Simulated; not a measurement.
# CHFOSe: the cost of one run

Program: an electronic-structure code, Gaussian basis. Level of theory: the settings change from run to run. These are calculated values, not measurements.

### 1 The molecule

The geometry comes from an earlier relaxation with PBE0-D4 in a triple-zeta def2 set; it is a stationary point.

SMILES `OC(F)=[Se]`, 5 atoms, charge 0, spin multiplicity 1.

Atoms are counted from 1 here; the program's logs count them from 0.

Bond lengths: O1–C2 1.310 Å, O1–H5 0.968 Å, C2–F3 1.306 Å, C2–Se4 1.768 Å. Angles: C2–O1–H5 107.3°, O1–C2–F3 108.3°, O1–C2–Se4 127.8°, F3–C2–Se4 123.9°.

Coordinates:

```xyz
5
charge 0, multiplicity 1
O     0.3089    0.9801    0.1456
C     0.1687   -0.3212    0.0789
F     1.2096   -0.8758    0.6406
Se   -1.1689   -1.2317   -0.6325
H    -0.4684    1.3749   -0.2740
```

### 2 rPW86-PBE/aug-cc-pVTZ

Options: density fitting with cc-pVTZ-jkfit, high accuracy, the search for lower states set to full.

in.yaml

```yaml
crystal:
  periodic: [false, false, false]
  atoms:
    - {symbol: O, position_ang: [0.308905, 0.980095, 0.145568]}
    - {symbol: C, position_ang: [0.168747, -0.321171, 0.078871]}
    - {symbol: F, position_ang: [1.209576, -0.875797, 0.640614]}
    - {symbol: Se, position_ang: [-1.168915, -1.231742, -0.632534]}
    - {symbol: H, position_ang: [-0.468412, 1.374915, -0.274018]}
basis:
  gaussian: {orbitals: aug-cc-pVTZ, fitting: {mean_field: cc-pVTZ-jkfit}}
hamiltonian: {xc: {name: rPW86-PBE}}
accuracy: high
scf: {lower_state_search: full}
output: {forces: true}
```

On the command line:

```console
> dft run in.yaml --threads 2 --pin off --events-out ev --progress --plain --max-ram 4352MiB
```

Q: Estimate wall time and peak memory on 2 threads of Arm Neoverse V1, shared host.

About 23 s, with a peak of 0.39 GiB.
